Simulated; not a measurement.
**CH7ClOSi: geometry optimisation**

Program: an electronic-structure code. Level of theory: RKS BHLYP-D4/def2-SVPD. These are calculated values, not measurements.

### Step 1. Starting geometry

11 atoms, charge 0, spin multiplicity 1.

Atoms are counted from 1 here; the program's logs count them from 0.

Bond lengths: Cl1–H2 1.301 Å, C3–O4 1.421 Å, C3–H6 1.112 Å, C3–H7 1.107 Å, C3–H8 1.112 Å, O4–Si5 1.690 Å, Si5–H9 1.497 Å, Si5–H10 1.506 Å, Si5–H11 1.508 Å. Angles: O4–C3–H6 111.8°, O4–C3–H7 108.0°, O4–C3–H8 111.7°, H6–C3–H7 108.5°, H6–C3–H8 108.2°, H7–C3–H8 108.5°, C3–O4–Si5 122.4°, O4–Si5–H9 105.4°, O4–Si5–H10 110.9°, O4–Si5–H11 110.7°, H9–Si5–H10 110.9°, H9–Si5–H11 110.5°, H10–Si5–H11 108.5°.

Coordinates:

```tsv
atom	x (Å)	y (Å)	z (Å)
Cl1	0.5326	0.6909	-2.6847
H2	0.0663	1.5523	-3.5413
C3	-1.4376	-0.1400	0.5366
O4	-0.3699	-0.5380	1.3850
Si5	1.2514	-0.3908	0.9307
H6	-1.3693	0.9363	0.2644
H7	-2.3870	-0.3060	1.0806
H8	-1.4597	-0.7347	-0.4027
H9	2.0384	-0.9367	2.0807
H10	1.6074	1.0495	0.6730
H11	1.5274	-1.1829	-0.3224
```

### Step 2. Relaxation

input.yaml

```yaml
crystal:
  periodic: [false, false, false]
  atoms:
    - { symbol: Cl, position_ang: [0.532596, 0.690869, -2.684693] }
    - { symbol: H, position_ang: [0.06626, 1.55228, -3.541304] }
    - { symbol: C, position_ang: [-1.437633, -0.13998, 0.536592] }
    - { symbol: O, position_ang: [-0.369901, -0.537959, 1.384984] }
    - { symbol: Si, position_ang: [1.251351, -0.390849, 0.930698] }
    - { symbol: H, position_ang: [-1.369287, 0.936292, 0.264392] }
    - { symbol: H, position_ang: [-2.386998, -0.305953, 1.080606] }
    - { symbol: H, position_ang: [-1.459735, -0.734706, -0.402723] }
    - { symbol: H, position_ang: [2.038439, -0.936676, 2.080722] }
    - { symbol: H, position_ang: [1.607363, 1.049545, 0.673028] }
    - { symbol: H, position_ang: [1.527444, -1.182863, -0.3224] }
basis:
  gaussian: { orbitals: def2-SVPD }
hamiltonian:
  xc: { name: BHLYP }
  dispersion: d4
output:
  forces: true
relax:
  f_tol: 0.003
  max_steps: 120
```

Command:

```
dft run input.yaml --threads 1 --pin off --max-ram 2560MiB --backend cpu --events-out ev --progress --plain --runs-dir out
```

**Question.** How long does this run take on 1 thread of Arm Neoverse V1, shared host, and how much memory does it need?

About 2 min, with a peak of 0.39 GiB.
